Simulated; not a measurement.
# Ti2TeAs2: from a guess to a relaxed structure, part 3 of 4

Where does this trial cell of Ti2TeAs2 go when cell and atoms are let free?

DFT PBE, scalar-relativistic, plane waves, PAW. The steps go on from the part before.

### Step 4. Spin check on a coarse mesh

File input.yaml:

```yaml
crystal:
  lattice:
    - [5.2287428346, 0.0, 0.0]
    - [-2.6143714173, 4.5282241246, 0.0]
    - [0.0, 0.0, 5.0480350602]
  atoms:
    - { symbol: Ti, position: [0.3333333333, 0.6666666667, 0.5], spin: 1.0 }
    - { symbol: Ti, position: [0.6666666667, 0.3333333333, 0.5], spin: 1.0 }
    - { symbol: Te, position: [0.0, 0.0, 0.0] }
    - { symbol: As, position: [0.3333333333, 0.6666666667, 0.0] }
    - { symbol: As, position: [0.6666666667, 0.3333333333, 0.0] }
basis:
  ecutwfc: 420
kpoints:
  mp_grid: { grid: [6, 6, 4] }
hamiltonian:
  xc: pbe
scf:
  occupations: { method: gaussian, width: 0.1 }
  lower_state_search: "off"
output:
  forces: true
  stress: true
  eigenvalues: true
  populations: true
magnetization:
  spin_polarized: true
```

Run with:

```console
> dft run input.yaml --threads 1 --pin off --max-ram 2560MiB --backend cpu --events-out ev --progress --plain --runs-dir out
```

What it wrote (excerpt; [...] marks lines left out):

```text
[...]
SCF converged after 21 iterations
Magnetization: 2.8694 μB (36.4347 up, 33.5653 down)
Absolute magnetization: 2.9997 μB (∫|ρ↑−ρ↓|, with the PAW one-centre terms)
Spin contamination: 0.0635 ħ² per cell (⟨S²⟩ above its minimum at these occupations)
[...]
       -0.000000       1.158054      -0.000000
        0.000000      -0.000000      -0.577139
  P = ⅓ Tr σ = 0.5797 GPa (5.797 kbar)
--- Band table (eV; the first three rows and the last of 42) ---
[...]
--- Löwdin populations: 5 sites ---
  site symbol       q [e]    m [muB]
     0     Ti     11.5362     1.4140
     1     Ti     11.5362     1.4140
     2     Te     15.8709    -0.0037
     3     As     15.3412    -0.0369
     4     As     15.3412    -0.0369
  spilling = 0.005347 (of n_electrons = 70.000000)
```

Run time: 30 s. Hardware: 1 thread of Arm Neoverse V1, shared host; peak memory 0.5 GiB.

Site by site:

```tsv
atom	moment in the atom's sphere (μB)	Löwdin electrons
Ti1	0.96	11.54
Ti2	0.96	11.54
Te3	0.00	15.87
As4	-0.01	15.34
As5	-0.01	15.34
```

The Löwdin counts miss 0.37 of the 70 electrons, which the atomic orbitals do not span, so they are no charges.

The same cell is solved with trial moments on Ti. The largest site moment that stays is 0.96 μB and the cell's total 2.87 μB. The workflow keeps spin only above 0.25 μB on a site, so spin is kept from here on.

### Step 5. Relaxation on the finer mesh

The end of the coarse run is made exact in the group found at a tolerance of 0.06 Å and reduced to its primitive cell.

File input.yaml:

```yaml
crystal:
  lattice:
    - [5.2287428346, 0.0, 0.0]
    - [-2.6143714173, 4.5282241246, 0.0]
    - [0.0, 0.0, 5.0480350602]
  atoms:
    - { symbol: Ti, position: [0.3333333333, 0.6666666667, 0.5], spin: 1.05 }
    - { symbol: Ti, position: [0.6666666667, 0.3333333333, 0.5], spin: 1.05 }
    - { symbol: Te, position: [0.0, 0.0, 0.0] }
    - { symbol: As, position: [0.3333333333, 0.6666666667, 0.0] }
    - { symbol: As, position: [0.6666666667, 0.3333333333, 0.0] }
basis:
  ecutwfc: 420
kpoints:
  mp_grid: { grid: [12, 12, 8] }
hamiltonian:
  xc: pbe
scf:
  occupations: { method: gaussian, width: 0.1 }
output:
  forces: true
  stress: true
  eigenvalues: true
  populations: true
  write_density: true
  write_potential: true
  elf: true
  volumetric_format: npy
magnetization:
  spin_polarized: true
relax:
  adjacent_minimum: "off"
  f_tol: 0.01
  max_steps: 80
  cell: { stress_tol: 0.05 }
```

Run with:

```console
> dft run input.yaml --threads 1 --pin off --max-ram 2560MiB --backend cpu --events-out ev --progress --plain --runs-dir out
```

What it wrote:

```text
Warning: RAYON_NUM_THREADS=1 ignored (pool sized by the plan → 1); use --threads N
[... 10 set-up lines as earlier in the session ...]
Crystal: 5 atoms, lattice volume = 119.522 Å³
Basis set: ecut = 420 eV, 2363 PW (Γ), exchange–correlation on 72×72×72 points (8 copies of the dense FFT grid, shifted against one another)
Bands: 44, of which v1, the nominal top of the filled ones, is band 35 counted from 1 (34 counted from 0)
[... 1 set-up line as earlier in the session ...]
Space group: P6/mmm (ITA 191), of the structure as read, at distance tolerance 4.9e-5 Å
Magnetic group: BNS 191.233 (UNI 1463), of the structure as read, at distance tolerance 4.9e-5 Å
k-points: 95 of 1152
[... 7 set-up lines as earlier in the session ...]
Initial density: superposition of atomic densities (chi_scale 0.1, normalization cell)
Starting moments: Σ|m| = 2.1 μB on 2 of 5 sites
[... 2 set-up lines as earlier in the session ...]
SCF iter   1: F=—  HF=-21688.975255 eV  |F-HF|=—  |Δ(HF+E_count)|=         —  Δρ=1.82e-2 (↑1.82e-2 ↓1.74e-2)  dr2=2.27e0  dr2_m=5.58e-2  M=1.944 μB ∫|m|=2.155 μB  β_m=0.30  ethr=3.10e-3  ⟨swp⟩=6.0  Hψ=30660  notcnv=0
Mixer restart at iter 1: flushing history
preconditioner: auto → Kerker (q_TF=auto, 2.496 Å⁻¹)  [metal: Δε(μ)=0.001 eV  Ē_g=6.140 eV  σ=0.100 eV  W_gap=0.01  n_scr=28 (ndim 8)  ℏωp=16.6 eV  f_vac=0.003  D(μ)=7.20/eV (n_scr^D=70)]
spin=Collinear: Kerker preconditioning applied to the charge; magnetization (m = ρ↑ − ρ↓) channel mixes plain (no charge-response kernel on spin).
SCF iter   2: F=—  HF=-21688.985581 eV  |F-HF|=—  |Δ(HF+E_count)|=   1.03e-2  Δρ=1.40e-2 (↑1.40e-2 ↓1.37e-2)  dr2=1.50e0  dr2_m=3.09e-2  M=1.949 μB ∫|m|=2.173 μB  β_m=0.65  ethr=3.10e-3  ⟨swp⟩=1.0  Hψ=9887  notcnv=0  defer=2
SCF iter   3: F=—  HF=-21688.907521 eV  |F-HF|=—  |Δ(HF+E_count)|=   7.81e-2  Δρ=3.51e-3 (↑3.51e-3 ↓2.96e-3)  dr2=5.06e-2  dr2_m=9.18e-4  M=2.060 μB ∫|m|=2.262 μB  β_m=0.64  ethr=2.14e-3  ⟨swp⟩=2.9  Hψ=12575  notcnv=0  defer=377
SCF iter   4: F=—  HF=-21688.936664 eV  |F-HF|=—  |Δ(HF+E_count)|=         —  Δρ=4.19e-3 (↑3.10e-3 ↓4.19e-3)  dr2=1.87e-2  dr2_m=1.18e-2  M=2.319 μB ∫|m|=2.503 μB  β_m=0.64  ethr=7.22e-5  ⟨swp⟩=2.2  Hψ=16572  notcnv=0  defer=343
Mixer restart at iter 4: flushing history
SCF iter   5: F=—  HF=-21688.958013 eV  |F-HF|=—  |Δ(HF+E_count)|=   2.13e-2  Δρ=3.69e-3 (↑2.89e-3 ↓3.69e-3)  dr2=1.55e-2  dr2_m=1.08e-2  M=2.482 μB ∫|m|=2.660 μB  β_m=0.82  ethr=2.67e-5  ⟨swp⟩=2.0  Hψ=10539  notcnv=0  defer=343
SCF iter   6: F=—  HF=-21688.962703 eV  |F-HF|=—  |Δ(HF+E_count)|=   4.69e-3  Δρ=2.35e-3 (↑2.35e-3 ↓2.23e-3)  dr2=6.54e-3  dr2_m=5.31e-3  M=2.664 μB ∫|m|=2.844 μB  β_m=0.71  ethr=2.21e-5  ⟨swp⟩=2.0  Hψ=9694  notcnv=0  defer=343
SCF iter   7: F=—  HF=-21688.963171 eV  |F-HF|=—  |Δ(HF+E_count)|=   4.67e-4  Δρ=1.10e-3 (↑9.25e-4 ↓1.10e-3)  dr2=1.66e-3  dr2_m=9.25e-4  M=2.813 μB ∫|m|=3.002 μB  β_m=0.80  ethr=9.34e-6  ⟨swp⟩=2.0  Hψ=14924  notcnv=0  defer=343
SCF iter   8: F=—  HF=-21688.963572 eV  |F-HF|=—  |Δ(HF+E_count)|=   4.01e-4  Δρ=3.54e-4 (↑3.54e-4 ↓2.82e-4)  dr2=3.79e-4  dr2_m=6.03e-5  M=2.915 μB ∫|m|=3.111 μB  β_m=0.90  ethr=2.37e-6  ⟨swp⟩=2.0  Hψ=13797  notcnv=0  defer=342
SCF iter   9: F=—  HF=-21688.963706 eV  |F-HF|=—  |Δ(HF+E_count)|=   1.34e-4  Δρ=9.26e-5 (↑6.92e-5 ↓9.26e-5)  dr2=6.71e-5  dr2_m=2.04e-6  M=2.963 μB ∫|m|=3.163 μB  β_m=0.95  ethr=5.41e-7  ⟨swp⟩=2.0  Hψ=14126  notcnv=0  defer=332
SCF iter  10: F=—  HF=-21688.963710 eV  |F-HF|=—  |Δ(HF+E_count)|=   4.19e-6  Δρ=4.24e-5 (↑4.24e-5 ↓4.19e-5)  dr2=1.03e-5  dr2_m=1.20e-6  M=2.970 μB ∫|m|=3.172 μB  β_m=0.97  ethr=9.58e-8  ⟨swp⟩=2.0  Hψ=9980  notcnv=0  defer=331
SCF iter  11: F=—  HF=-21688.963711 eV  |F-HF|=—  |Δ(HF+E_count)|=   1.16e-6  Δρ=1.95e-5 (↑1.95e-5 ↓9.95e-6)  dr2=8.93e-7  dr2_m=1.55e-7  M=2.976 μB ∫|m|=3.179 μB  β_m=0.99  ethr=1.48e-8  ⟨swp⟩=2.0  Hψ=11336  notcnv=0  defer=329
SCF iter  12: F=—  HF=-21688.963711 eV  |F-HF|=—  |Δ(HF+E_count)|=   1.74e-7  Δρ=1.27e-5 (↑5.28e-6 ↓1.27e-5)  dr2=6.82e-7  dr2_m=2.88e-8  M=2.975 μB ∫|m|=3.178 μB  β_m=0.93  ethr=1.28e-9  ⟨swp⟩=2.0  Hψ=14685  notcnv=0  defer=328
SCF iter  13: F=—  HF=-21688.963711 eV  |F-HF|=—  |Δ(HF+E_count)|=   9.69e-8  Δρ=2.37e-6 (↑2.13e-6 ↓2.37e-6)  dr2=7.27e-8  dr2_m=5.01e-10  M=2.974 μB ∫|m|=3.177 μB  β_m=0.97  ethr=9.75e-10  ⟨swp⟩=2.0  Hψ=9726  notcnv=0  defer=328
SCF iter  14: F=-21688.963711 eV  HF=-21688.963711 eV  |F-HF|=4.65e-9  |Δ(HF+E_count)|=   3.28e-9  Δρ=9.81e-7 (↑7.66e-7 ↓9.81e-7)  dr2=6.87e-9  dr2_m=1.01e-10  M=2.974 μB ∫|m|=3.177 μB  ethr=1.04e-10  ⟨swp⟩=11.1  Hψ=52648  notcnv=0
SCF 1 converged in 14 iterations: F = -21688.963711 eV  dr2 = 6.87e-9
relax step   1: F+E_penalty+E_count = -21688.96371127 eV  Δ(F+E_penalty+E_count) = +0.000e0 eV  max|allowed force component| = 1.369e-16 eV/Å  Δτ_max = 0.0000 Å  P = +0.779 GPa  Ω = 119.522 Å³  (14 SCF iters, dr2 threshold 1.00e-7 eV, accepted)
[... 20 lines left out ...]
relax step   2: F+E_penalty+E_count = -21688.98485807 eV  Δ(F+E_penalty+E_count) = -2.115e-2 eV  max|allowed force component| = 2.017e-16 eV/Å  Δτ_max = 0.0000 Å  P = -0.485 GPa  Ω = 123.502 Å³  energy of the carried Pulay correction = -4.999e-4 eV  (10 SCF iters, dr2 threshold 5.00e-7 eV, accepted)
[... 14 lines left out ...]
relax step   3: F+E_penalty+E_count = -21688.98650980 eV  Δ(F+E_penalty+E_count) = -1.652e-3 eV  max|allowed force component| = 2.220e-16 eV/Å  Δτ_max = 0.0000 Å  P = +0.122 GPa  Ω = 122.206 Å³  energy of the carried Pulay correction = -3.398e-4 eV  (8 SCF iters, dr2 threshold 5.00e-7 eV, accepted)
[... 12 lines left out ...]
relax step   4: F+E_penalty+E_count = -21688.98665223 eV  Δ(F+E_penalty+E_count) = -1.424e-4 eV  max|allowed force component| = 2.234e-16 eV/Å  Δτ_max = 0.0000 Å  P = -0.001 GPa  Ω = 122.385 Å³  energy of the carried Pulay correction = -3.618e-4 eV  (7 SCF iters, dr2 threshold 2.46e-7 eV, accepted)
[... 14 lines left out ...]
relax step   5: F+E_penalty+E_count = -21688.98701331 eV  Δ(F+E_penalty+E_count) = -3.611e-4 eV  max|allowed force component| = 1.852e-16 eV/Å  Δτ_max = 0.0000 Å  P = -0.001 GPa  Ω = 122.385 Å³  stress off target by 3.30e-3 GPa  SCF on the basis re-selected at this cell (its energy is not comparable with the rows above)  (9 SCF iters)
basis re-selected at this cell: Δ(F+E_penalty+E_count) = -3.611e-4 eV, ΔP = +0.000 GPa vs the last step (what re-selecting the basis moved, of the pressure what is left beyond the Pulay correction that the steps carried, after the strain that the cell walked since its last selection, with what the two solves' SCF thresholds leave and, on support functions, any second-order correction that the steps lacked; it is no measure of the basis error at this ecutwfc). This SCF's stress stands 3.30e-3 GPa from its target on what of the cell is left free (relax.cell.stress_tol is 5.00e-2 GPa) and its largest allowed force component is 1.85e-16 eV/Å (relax.f_tol is 1.00e-2 eV/Å): within both
SCF converged after 9 iterations
Magnetization: 3.2432 μB (36.6216 up, 33.3784 down)
Absolute magnetization: 3.4574 μB (∫|ρ↑−ρ↓|, with the PAW one-centre terms)
Spin contamination: 0.0910 ħ² per cell (⟨S²⟩ above its minimum at these occupations)
Per-site moments (μB) at R_I (Å): [(1.0699286779959265, 1.0335119899540977), (1.069928677995927, 1.0335119899540977), (0.0030561305098707496, 1.264738261069471), (-0.022503490384558303, 1.0335119899540977), (-0.022503490384558206, 1.0335119899540977)]
Free energy (F): -21688.987013 eV
Harris-Foulkes:  -21688.987013 eV  (|F-HF|=1.82e-11)
Internal energy: -21688.959817 eV  (E = F + TS)
E sigma→0 (E₀):  -21688.973415 eV
Entropy (-TS):   -0.027197 eV (-5.439 meV/atom)
Fermi energy:    9.958516 eV
--- Per-component energies (eV) ---
  E_band       = -1133.521581
  E_kinetic    = 927.800242
  E_local      = -7041.733346  (includes V_loc(G=0)·N_el)
  E_nonlocal   = -1631.417667
  E_hartree    = 3685.887993
  E_xc         = -475.289105
  E_vxc        = -503.179179  (∫ρ·V_xc dr)
  E_paw        = -10427.643027  (= ΣΔE_a)
  E_vpaw       = -256.767667  (= ΣTr[D̂ρ^β])
  E_aug_tail   = 0.000070  (compensation charges beyond the density's cutoff)
  E_ewald      = -6726.564977
  E_smearing   = -0.027197  (= −TS)
  E_closure    = 0.000000  (closes the sum)
  Σ components = -21688.987013   (vs F -21688.987013, Δ=0.00e0)
--- Forces (eV/Å), atoms counted from 1 ---
  atom   1  Ti     0.00000000    -0.00000000    -0.00000000
  atom   2  Ti    -0.00000000     0.00000000     0.00000000
  atom   3  Te     0.00000000    -0.00000000     0.00000000
  atom   4  As    -0.00000000     0.00000000     0.00000000
  atom   5  As     0.00000000    -0.00000000    -0.00000000
  max |Σ_I F_I| component: 1.16e-18 eV/Å
--- Stress (GPa, compression-positive) ---
       -0.000191      -0.000000      -0.000000
       -0.000000      -0.000191       0.000000
       -0.000000       0.000000      -0.003299
  P = ⅓ Tr σ = -0.0012 GPa (-0.012 kbar)
--- Band table (eV; the first three rows and the last of 190) ---
  k-point 0 ↑: bands = ["-47.7697", "-47.7374", "-27.6138", "-27.6138", "-27.5047", "-27.5047", "-27.4728", "-25.8875", "-25.8875", "-25.8785", "-25.8785", "-25.7298", "-25.7298", "-25.7245", "-25.7245", "-25.6996", "-25.6887", "-24.1801", "-24.1801", "-24.0371", "-24.0371", "-23.9328", "-23.8987", "-3.5556", "0.3891", "0.5103", "5.7370", "5.7370", "5.8530", "6.2072", "6.2072", "7.4921", "9.2984", "9.2984", "9.5220", "9.7825", "9.7937", "9.7937", "10.1211", "10.1211", "10.4482", "10.4482", "11.3642", "11.5918"]
[... 3 lines left out ...]
--- Relaxed structure (4 steps of the walk, 4 accepted, 1 SCFs on fresh bases) ---
  F+E_penalty+E_count = -21688.98701331 eV   max|allowed force component| = 1.852e-16 eV/Å   (the final SCF, on the basis selected at the relaxed cell)
  cell:  # Å, volume = 122.3846 Å³
    - [5.310523458057297, 2.1806399888100032e-33, 3.4072499825156297e-34]
    - [-2.6552617290286484, 4.599048222070804, 6.952446913618934e-19]
    - [1.973696306900986e-34, 7.750542996180094e-19, 5.0109672240198675]
  atoms:
    - { symbol: Ti, position: [0.3333333333333333, 0.6666666666666666, 0.5] }
    - { symbol: Ti, position: [0.6666666666666665, 0.3333333333333333, 0.5] }
    - { symbol: Te, position: [9.032710607160893e-35, 1.0207603995148407e-34, 0.0] }
    - { symbol: As, position: [0.3333333333333333, 0.6666666666666666, -6.018531076210112e-35] }
    - { symbol: As, position: [0.6666666666666665, 0.3333333333333333, 5.416677968589101e-35] }
--- Löwdin populations: 5 sites ---
  site symbol       q [e]    m [muB]
     0     Ti     11.5083     1.6197
     1     Ti     11.5083     1.6197
     2     Te     15.9081    -0.0089
     3     As     15.3537    -0.0629
     4     As     15.3537    -0.0629
  spilling = 0.005254 (of n_electrons = 70.000000)
```

It took 6.9 min on 1 thread of Arm Neoverse V1, shared host; peak memory 0.94 GiB.

Step by step:

```csv
step,energy from step 1 (eV/cell),largest force component (eV/Å),pressure (GPa),volume (Å³)
1,0.0000,0.0000,0.78,119.52
2,-0.0211,0.0000,-0.48,123.50
3,-0.0228,0.0000,0.12,122.21
4,-0.0229,0.0000,0.00,122.38
5,-0.0233,0.0000,0.00,122.38
```

Step 1 is the start. Step 5 repeats the geometry before it on a plane-wave basis chosen anew for that cell, so its energy need not be comparable with the rows above.

|  | before | after | change |
| --- | --- | --- | --- |
| a (Å) | 5.229 | 5.311 | +1.6 % |
| b (Å) | 5.229 | 5.311 | +1.6 % |
| c (Å) | 5.048 | 5.011 | -0.7 % |
| volume (Å³/atom) | 23.90 | 24.48 | +2.4 % |
| shortest distance (Å) | 2.524 | 2.505 | -0.7 % |
| space group (0.01 Å) | P6/mmm | P6/mmm | same |

Forces and stress were held to the start's 24 operations: a distortion of lower symmetry was not tested.

By site:

```tsv
atom	moment in the atom's sphere (μB)	Löwdin electrons
Ti1	1.07	11.51
Ti2	1.07	11.51
Te3	0.00	15.91
As4	-0.02	15.35
As5	-0.02	15.35
```

The Löwdin counts miss 0.37 of the 70 electrons, which the atomic orbitals do not span, so they are no charges.

Density in a lattice plane of the grid's cell (edges 5.31 and 5.31 Å, at 0.000 of the third edge), which holds Te and As.

Ten even steps from '0' (0.14 e/Å³) to '9' (30.13 e/Å³):
```
421000000000000000000134
100000000000000000000122
000000000000000000000000
000000000000000000000000
000000013421000000000000
000000148841000000000000
000000379620000000000000
000001354200000000000000
000000110000000000000000
000000000000000000000000
000000000000000001100000
000000000000000245310000
000000000000002697300000
000000000000014884100000
000000000000012431000000
000000000000000000000000
000000000000000000000000
122100000000000000000000
443100000000000000000012
542000000000000000000024
```
Columns run along the first of these edges and rows up along the second, over one cell in 24 and 20 even steps from the bottom left corner. Atoms in the plane (fractional): Te at (0.00, 0.00), As at (0.33, 0.67), As at (0.67, 0.33).

ELF in the same plane.

Values, 12 rows by 12 columns:
```
0.08 0.39 0.47 0.30 0.34 0.43 0.43 0.34 0.28 0.48 0.40 0.09
0.45 0.47 0.36 0.46 0.56 0.56 0.56 0.46 0.34 0.48 0.46 0.40
0.43 0.30 0.46 0.55 0.31 0.32 0.56 0.46 0.28 0.43 0.48 0.48
0.20 0.34 0.56 0.31 0.41 0.30 0.56 0.34 0.20 0.28 0.34 0.28
0.21 0.43 0.56 0.32 0.30 0.55 0.43 0.23 0.34 0.46 0.46 0.34
0.23 0.43 0.56 0.56 0.56 0.43 0.27 0.43 0.56 0.56 0.56 0.43
0.21 0.34 0.46 0.46 0.34 0.23 0.43 0.55 0.30 0.32 0.56 0.43
0.20 0.28 0.34 0.28 0.20 0.34 0.56 0.30 0.41 0.31 0.56 0.34
0.43 0.48 0.48 0.43 0.28 0.46 0.56 0.32 0.31 0.55 0.46 0.30
0.45 0.40 0.46 0.48 0.34 0.46 0.56 0.56 0.56 0.46 0.36 0.47
0.08 0.09 0.40 0.48 0.28 0.34 0.43 0.43 0.34 0.30 0.47 0.39
0.41 0.08 0.45 0.43 0.20 0.21 0.23 0.21 0.20 0.43 0.45 0.08
```
Columns run along the first of these edges and rows up along the second, over one cell in 12 and 12 even steps from the bottom left corner. Atoms in the plane (fractional): Te at (0.00, 0.00), As at (0.33, 0.67), As at (0.67, 0.33).

Both are smooth fields of the valence electrons: close to the nuclei they are not physical.

Spin density (up less down) in a lattice plane of the grid's cell (edges 5.31 and 5.31 Å, at 0.000 of the third edge), which holds Te and As.

Values in e/Å³, 12 rows by 12 columns:
```
 0.00  0.01  0.01  0.00  0.00 -0.01 -0.01  0.00  0.00  0.01  0.01  0.00
 0.01  0.01  0.00  0.00 -0.01 -0.01 -0.01  0.00  0.00  0.01  0.01  0.01
 0.00  0.00  0.00 -0.01  0.00  0.00 -0.01  0.00  0.00  0.00  0.01  0.01
 0.00  0.00 -0.01  0.00  0.01  0.00 -0.01  0.00  0.00  0.00  0.00  0.00
-0.01 -0.01 -0.01  0.00  0.00 -0.01 -0.01 -0.01  0.00  0.00  0.00  0.00
-0.01 -0.01 -0.01 -0.01 -0.01 -0.01 -0.01 -0.01 -0.01 -0.01 -0.01 -0.01
-0.01  0.00  0.00  0.00  0.00 -0.01 -0.01 -0.01  0.00  0.00 -0.01 -0.01
 0.00  0.00  0.00  0.00  0.00  0.00 -0.01  0.00  0.01  0.00 -0.01  0.00
 0.00  0.01  0.01  0.00  0.00  0.00 -0.01  0.00  0.00 -0.01  0.00  0.00
 0.01  0.01  0.01  0.01  0.00  0.00 -0.01 -0.01 -0.01  0.00  0.00  0.01
 0.00  0.00  0.01  0.01  0.00  0.00 -0.01 -0.01  0.00  0.00  0.01  0.01
 0.00  0.00  0.01  0.00  0.00 -0.01 -0.01 -0.01  0.00  0.00  0.01  0.00
```
Columns run along the first of these edges and rows up along the second, over one cell in 12 and 12 even steps from the bottom left corner. Atoms in the plane (fractional): Te at (0.00, 0.00), As at (0.33, 0.67), As at (0.67, 0.33).

Maxima of ELF outside the ion cores: 0.80 on the As–Ti line, 1.0 Å from As; 0.74 beside Te, off the lines to its neighbours, 1.3 Å from Te; 0.62 on the Ti–Ti line, 1.5 Å from Ti.

(Continued in part 4 of 4.)
